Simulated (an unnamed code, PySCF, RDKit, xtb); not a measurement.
# LiSiNHCl: a search for the lowest isomer, part 2 of 2

Only the formula LiSiNHCl is given. Aim: find the structure of lowest free energy at 298.15 K, then its properties.

xtb, the unnamed code and PySCF; isolated molecules. Earlier steps stand in the parts before.

## (13) Frequencies after a tight-binding relaxation (GFN2-xTB)

Contents of start.xyz:

```xyz
5
c312
Cl    -1.858085     0.914790    -0.751221
Li    -1.004132    -1.171873    -0.582928
N      0.715398    -0.514129    -0.397630
Si     0.468142     1.134140    -0.479561
H      1.684739    -0.810207    -0.272099
```

Command:

```console
$ xtb start.xyz --gfn 2 --ohess tight
```

The log of the run, shortened:

```text
* xtb version 6.7.1
[...]
          :  # basis functions                  29          :
[...]
          :  # electrons                        18          :
[...]
          :  Hamiltonian                  GFN2-xTB          :
[...]
          :  net charge                          0          :
          :  unpaired electrons                  0          :
[...]
   *** convergence criteria satisfied after 15 iterations ***
[...]
   *** GEOMETRY OPTIMIZATION CONVERGED AFTER 7 ITERATIONS ***
[...]
   *** convergence criteria satisfied after 3 iterations ***
[...]
         ::                     SUMMARY                     ::
         :::::::::::::::::::::::::::::::::::::::::::::::::::::
         :: total energy             -10.045758294427 Eh    ::
         :: gradient norm              0.000322222648 Eh/a0 ::
         :: HOMO-LUMO gap              3.259424863257 eV    ::
         ::.................................................::
         :: SCC energy               -10.105921254702 Eh    ::
         :: -> isotropic ES            0.061954967049 Eh    ::
         :: -> anisotropic ES          0.002125514272 Eh    ::
         :: -> anisotropic XC         -0.009454315002 Eh    ::
         :: -> dispersion             -0.003118172351 Eh    ::
         :: repulsion energy           0.060162960275 Eh    ::
         :: add. restraining           0.000000000000 Eh    ::
         :: total charge              -0.000000000000 e     ::
         :::::::::::::::::::::::::::::::::::::::::::::::::::::
[...]
         9        2.0000           -0.3392565              -9.2316 (HOMO)
        10                         -0.2194751              -5.9722 (LUMO)
[...]
     #   Z          covCN         q      C6AA      α(0)
     1  17          1.376    -0.566   118.210    16.634
     2   3          2.140     0.521    33.763    17.574
     3   7          2.389    -0.521    34.137     8.676
     4  14          2.249     0.435   180.952    28.897
     5   1          0.863     0.130     1.546     1.948
[...]
          | TOTAL ENERGY              -10.045758294426 Eh   |
          | TOTAL ENTHALPY            -10.022415623897 Eh   |
          | TOTAL FREE ENERGY         -10.058319288593 Eh   |
          | GRADIENT NORM               0.000322036272 Eh/α |
[...]
```

## (14) Electronic excitations (TD-B3LYP/def2-SVPD)

An in-house driver calls PySCF's response routines at TD-B3LYP/def2-SVPD; it has no typed input.

The log of the run:

```text
coarse grid: 6008 points
cycle   1  E = -812.2285041711  dE =  1.456e-01  |g| = 7.258e-01  |ddm| = 2.289e+00
cycle   2  E = -811.4639767903  dE =  7.645e-01  |g| = 1.740e+00  |ddm| = 2.048e+00
cycle   3  E = -812.3515310577  dE = -8.876e-01  |g| = 1.834e-01  |ddm| = 1.510e+00
cycle   4  E = -812.3607534405  dE = -9.222e-03  |g| = 8.858e-02  |ddm| = 3.427e-01
cycle   5  E = -812.3630086898  dE = -2.255e-03  |g| = 1.484e-02  |ddm| = 1.299e-01
cycle   6  E = -812.3630923353  dE = -8.365e-05  |g| = 4.659e-03  |ddm| = 2.953e-02
cycle   7  E = -812.3630987162  dE = -6.381e-06  |g| = 8.580e-04  |ddm| = 6.353e-03
final grid: 50888 points
cycle   8  E = -812.4429064370  dE = -3.626e-05  |g| = 7.033e-03  |ddm| = 5.842e-02
cycle   9  E = -812.4428627292  dE =  4.371e-05  |g| = 1.507e-02  |ddm| = 1.696e-02
cycle  10  E = -812.4429180196  dE = -5.529e-05  |g| = 1.083e-03  |ddm| = 1.222e-02
cycle  11  E = -812.4429183413  dE = -3.217e-07  |g| = 2.487e-04  |ddm| = 1.526e-03
cycle  12  E = -812.4429183600  dE = -1.865e-08  |g| = 6.647e-05  |ddm| = 3.746e-04
cycle  13  E = -812.4429183615  dE = -1.486e-09  |g| = 1.118e-05  |ddm| = 8.575e-05
cycle  14  E = -812.4429183615  dE = -3.479e-11  |g| = 3.026e-06  |ddm| = 1.907e-05
converged SCF energy = -812.4429183615

Static polarisability (au): isotropic 64.020, principal 49.163 67.550 75.348

Singlet excitations
state   eV       nm        f      main configurations
  1   4.2780    289.8   0.02511   H->L 0.97
  2   4.6563    266.3   0.08237   H->L+1 0.99
  3   5.1053    242.9   0.07231   H->L+2 0.66, H-1->L 0.31
  4   5.3179    233.1   0.00868   H-1->L+1 0.99
  5   5.5880    221.9   0.19147   H-1->L 0.58, H->L+2 0.31
  6   5.6745    218.5   0.01405   H-1->L+2 0.97
  7   5.8884    210.6   0.02662   H->L+3 0.99
  8   5.9774    207.4   0.01256   H->L+4 0.97

Triplet excitations (Tamm-Dancoff, eV): 3.0157 3.8997 4.1828
```

The roots found:

```tsv
excited state	energy (eV)	strength
1	4.278	0.0251
2	4.656	0.0824
3	5.105	0.0723
4	5.318	0.0087
5	5.588	0.1915
6	5.675	0.0140
7	5.888	0.0266
8	5.977	0.0126
```

## (15) NMR shieldings (GIAO PBE0/pcSseg-1)

An in-house driver calls PySCF's response routines at GIAO PBE0/pcSseg-1; it has no typed input.

The log of the run:

```text
coarse grid: 6008 points
cycle   1  E = -812.1472370325  dE =  1.427e-01  |g| = 6.883e-01  |ddm| = 1.943e+00
cycle   2  E = -811.6535520800  dE =  4.937e-01  |g| = 1.480e+00  |ddm| = 1.604e+00
cycle   3  E = -812.2547785947  dE = -6.012e-01  |g| = 1.706e-01  |ddm| = 1.250e+00
cycle   4  E = -812.2628419068  dE = -8.063e-03  |g| = 6.608e-02  |ddm| = 2.497e-01
cycle   5  E = -812.2638528306  dE = -1.011e-03  |g| = 1.074e-02  |ddm| = 7.825e-02
cycle   6  E = -812.2638894987  dE = -3.667e-05  |g| = 3.478e-03  |ddm| = 1.839e-02
cycle   7  E = -812.2638925699  dE = -3.071e-06  |g| = 4.447e-04  |ddm| = 3.327e-03
final grid: 50888 points
cycle   8  E = -812.2711146251  dE = -3.082e-05  |g| = 8.999e-03  |ddm| = 1.678e-02
cycle   9  E = -812.2710586103  dE =  5.601e-05  |g| = 1.786e-02  |ddm| = 1.646e-02
cycle  10  E = -812.2711322539  dE = -7.364e-05  |g| = 9.002e-04  |ddm| = 1.191e-02
cycle  11  E = -812.2711324304  dE = -1.764e-07  |g| = 2.079e-04  |ddm| = 1.186e-03
cycle  12  E = -812.2711324412  dE = -1.080e-08  |g| = 5.962e-05  |ddm| = 2.711e-04
cycle  13  E = -812.2711324420  dE = -8.599e-10  |g| = 1.601e-05  |ddm| = 8.169e-05
converged SCF energy = -812.2711324420

GIAO shielding tensors (ppm)
atom      isotropic    diamagn.    paramagn.     s11        s22        s33       span
  0 Cl     787.027    1149.350    -362.323    503.622    816.991   1040.468    536.846
  1 Li      88.905     100.284     -11.379     82.593     90.285     93.836     11.244
  2 N       -6.809     319.488    -326.297   -350.683    154.880    175.375    526.058
  3 Si     120.803     876.504    -755.702   -257.153     87.118    532.444    789.597
  4 H       22.982      30.494      -7.512     14.172     26.457     28.317     14.145
```

Isotropic shieldings (absolute, not shifts):

```tsv
atoms	shielding (ppm)
Cl1	787.0
Li2	88.9
N3	-6.8
Si4	120.8
H5	22.98
```

## (16) The cation at the same geometry (PBE0/def2-TZVPD)

Contents of input.yaml:

```yaml
basis:
  gaussian:
    orbitals: def2-TZVPD
crystal:
  periodic: [false, false, false]
  atoms:
    - {symbol: Cl, position_ang: [-1.858085, 0.914790, -0.751221]}
    - {symbol: Li, position_ang: [-1.004132, -1.171873, -0.582928]}
    - {symbol: N, position_ang: [0.715398, -0.514129, -0.397630]}
    - {symbol: Si, position_ang: [0.468142, 1.134140, -0.479561]}
    - {symbol: H, position_ang: [1.684739, -0.810207, -0.272099]}
magnetization:
  spin_polarized: true
  initial_magnetization: 1
hamiltonian:
  xc: pbe0
total_charge: 1
```

Command:

```console
$ dft run input.yaml --threads 1 --pin off --max-ram 2610MiB --events-out events.jsonl --progress --plain --runs-dir runs
```

The log of the run:

```text
Warning: RAYON_NUM_THREADS=1 ignored (pool sized by the plan → 1); use --threads N
[... 2 set-up lines as earlier in the session ...]
  parameter a = 0.25
  parameter kappa = 0.804
  parameter beta = 0.06672455060314922
  exchange = (1 - a)*pbe_x(kappa = kappa, mu = beta*pi^2/3) + a*exact_x
  correlation = pbe_c(beta = beta)
999 factors; their error is unknown
mean field evaluation 1: about -22075.8924 eV, gradient 7.0e1 eV
mean field evaluation 2: about -21967.7506 eV, gradient 1.2e2 eV
mean field evaluation 4: about -22096.1063 eV, gradient 1.3e1 eV
mean field evaluation 8: about -22096.8883 eV, gradient 3.3e-1 eV
mean field evaluation 16: about -22096.9268 eV, gradient 2.4e-3 eV
mean field -22096.92683991 eV, -812.0470835316 hartree, gradient 3.9e-5 eV, S^2 0.759788; 2 other end points of the search recorded, 0 dependent functions left out
reference -22096.92688218 eV, -812.0470850852 hartree; 21, 20 occupied and 131, 132 virtual orbitals, 999 factors
Total energy: -22096.92688218 eV, -812.0470850852 hartree
```

It took 13 s on 1 thread of Arm Neoverse V1, shared host.

Difference from the parent: 8.49 eV.

## (17) The anion at the same geometry (PBE0/def2-TZVPD)

input.yaml, as its differences from that of step 16:

```diff
@@ -1,4 +1 @@
-basis:
-  gaussian:
-    orbitals: def2-TZVPD
 crystal:
@@ -11,2 +8,6 @@
     - {symbol: H, position_ang: [1.684739, -0.810207, -0.272099]}
+basis:
+  gaussian:
+    orbitals: def2-TZVPD
+total_charge: -1
 magnetization:
@@ -15,3 +16,4 @@
 hamiltonian:
-  xc: pbe0
-total_charge: 1
+  xc: {name: PBE0}
+scf:
+  lower_state_search: "off"
```

Command:

```console
$ dft run input.yaml --threads 1 --pin off --max-ram 2610MiB --events-out events.jsonl --progress --plain --runs-dir runs
```

The log of the run, shortened:

```text
Warning: RAYON_NUM_THREADS=1 ignored (pool sized by the plan → 1); use --threads N
[... 2 set-up lines as earlier in the session ...]
[...]
999 factors; their error is unknown
[...]
mean field -22105.43327200 eV, -812.3596891453 hartree, gradient 3.7e-6 eV, S^2 0.750072; 0 other end points of the search recorded, 0 dependent functions left out
reference -22105.43331842 eV, -812.3596908509 hartree; 22, 21 occupied and 130, 131 virtual orbitals, 999 factors
Total energy: -22105.43331842 eV, -812.3596908509 hartree
Checks for a lower state left out: stability, starts, cluster_reference, orbital_swaps, neighbouring_geometries, increment
```

Wall time 9 s (1 thread of Arm Neoverse V1, shared host).

Parent less the species with the added electron: 0.01 eV.

## (18) The triplet at the same geometry (PBE0/def2-TZVPD)

Contents of input.yaml:

```yaml
crystal:
  periodic: [false, false, false]
  atoms:
    - symbol: Cl
      position_ang: [-1.858085, 0.914790, -0.751221]
    - symbol: Li
      position_ang: [-1.004132, -1.171873, -0.582928]
    - symbol: N
      position_ang: [0.715398, -0.514129, -0.397630]
    - symbol: Si
      position_ang: [0.468142, 1.134140, -0.479561]
    - symbol: H
      position_ang: [1.684739, -0.810207, -0.272099]
basis:
  gaussian: {orbitals: def2-TZVPD}
hamiltonian: {xc: {name: PBE0}}
magnetization: {spin_polarized: true, initial_magnetization: 2}
```

Command:

```console
$ dft run input.yaml --threads 1 --pin off --max-ram 2610MiB --events-out events.jsonl --progress --plain --runs-dir runs
```

The log of the run, shortened:

```text
Warning: RAYON_NUM_THREADS=1 ignored (pool sized by the plan → 1); use --threads N
[... 7 set-up lines as earlier in the session ...]
999 factors; their error is unknown
mean field evaluation 1: about -22090.8866 eV, gradient 5.2e1 eV
mean field evaluation 2: about -22012.2622 eV, gradient 1.0e2 eV
mean field evaluation 4: about -22102.1694 eV, gradient 8.6e0 eV
mean field evaluation 8: about -22102.5254 eV, gradient 1.9e-1 eV
mean field evaluation 16: about -22102.5630 eV, gradient 2.0e-3 eV
mean field evaluation 32: about -22102.4528 eV, gradient 1.4e0 eV
mean field -22102.56299376 eV, -812.2542083652 hartree, gradient 5.0e-5 eV, S^2 2.008085; 4 other end points of the search recorded, 0 dependent functions left out
reference -22102.56303813 eV, -812.2542099958 hartree; 22, 20 occupied and 130, 132 virtual orbitals, 999 factors
Total energy: -22102.56303813 eV, -812.2542099958 hartree
```

Run time: 13 s. Hardware: 1 thread of Arm Neoverse V1, shared host.

It lies 2.86 eV above the singlet.

## (19) Stability of the closed-shell solution (PBE0/def2-SVP)

Contents of geometry.xyz:

```xyz
5
ClHLiNSi
Cl    -1.858085     0.914790    -0.751221
Li    -1.004132    -1.171873    -0.582928
N      0.715398    -0.514129    -0.397630
Si     0.468142     1.134140    -0.479561
H      1.684739    -0.810207    -0.272099
```

Contents of job.py:

```python
from pyscf import gto, dft

mol = gto.M(
    atom='geometry.xyz',
    spin=0,
    basis='def2-svp',
    charge=0,
    verbose=3,
    max_memory=1860,
)

myscf = dft.RKS(mol)
myscf.xc = 'pbe0'
myscf = myscf.density_fit(auxbasis='def2-universal-jkfit')
myscf.max_cycle = 100
myscf.grids.level = 3
myscf.kernel()
if not myscf.converged:
    myscf = myscf.newton().run(myscf.mo_coeff, myscf.mo_occ)

etot = myscf.e_tot
print('Final energy', etot)
mo_i, mo_e, stable_i, stable_e = myscf.stability(internal=True, external=True, return_status=True)
print('stable: internal', stable_i, 'external', stable_e)
```

Command:

```console
$ OMP_NUM_THREADS=1 python job.py
```

The log of the run:

```text
converged SCF energy = -812.027802162226
Final energy -812.0278021622262
<class 'pyscf.df.df_jk.DFRKS'> wavefunction is stable in the internal stability analysis
<class 'pyscf.df.df_jk.DFRKS'> wavefunction is stable in the real -> complex stability analysis
<class 'pyscf.df.df_jk.DFRKS'> wavefunction is stable in the RHF/RKS -> UHF/UKS stability analysis
stable: internal True external True
```

## (20) Results

What follows sums up all 2 parts.

| quantity | value |
| --- | --- |
| lowest structure found | [Li]1[NH][Si][Cl]1 ‡, singlet, Cs |
| next finalist | [Li][NH][Si][Cl] ‡, singlet, 13.5 kcal/mol higher in G |
| share at equilibrium, among the finalists | 100.0 % |
| funnel | 19 starts, 10 minima at GFN2-xTB, 11 screening runs, 4 relaxed, 2 ranked |
| harmonic wavenumbers, lowest and highest (r2SCAN-D4/def2-SVP) | 165 and 3569 cm⁻¹ |
| rotational constants, same geometry | 0.3468, 0.1354, 0.09737 cm⁻¹ |
| dipole moment (PBE0/def2-TZVPD) | 3.82 D |
| HOMO energy (PBE0/def2-TZVPD) | -6.45 eV |
| LUMO energy (PBE0/def2-TZVPD) | -1.05 eV |
| HOMO–LUMO gap (PBE0/def2-TZVPD) | 5.40 eV |
| lowest excitation (TD-B3LYP/def2-SVPD) | 4.28 eV (f = 0.025) |
| strongest of the states computed, same level | 5.59 eV (f = 0.191) |
| lowest triplet excitation, same level, Tamm-Dancoff | 3.02 eV |
| vertical ionisation energy | 8.49 eV |
| vertical electron affinity | 0.01 eV |
| vertical triplet less singlet | +2.86 eV |

In words: `[Li]1[NH][Si][Cl]1` ‡ comes out lowest. It came from a random start; the drawn patterns missed it. The next finalist is drawn with the same bonds, or is the same ion pair with the metal elsewhere. GFN2-xTB, HF/STO-3G, r2SCAN-D4/def2-SVP, r2SCAN-D4/def2-SVP, relaxed, HF/def2-TZVPP and MP2/def2-TZVPP already put its bonding pattern lowest among the structures in one piece. One minimum inside the window was never screened. The search is not exhaustive (a finite list of starts, one conformer a finalist), so a lower isomer can't be ruled out. Bonds to the alkali or alkaline-earth atom are largely ionic, and its place along soft bends is ill-defined.

‡ marks the bonded skeleton alone, with all bonds drawn single: no Lewis structure was assigned that passes a check against the bond lengths.
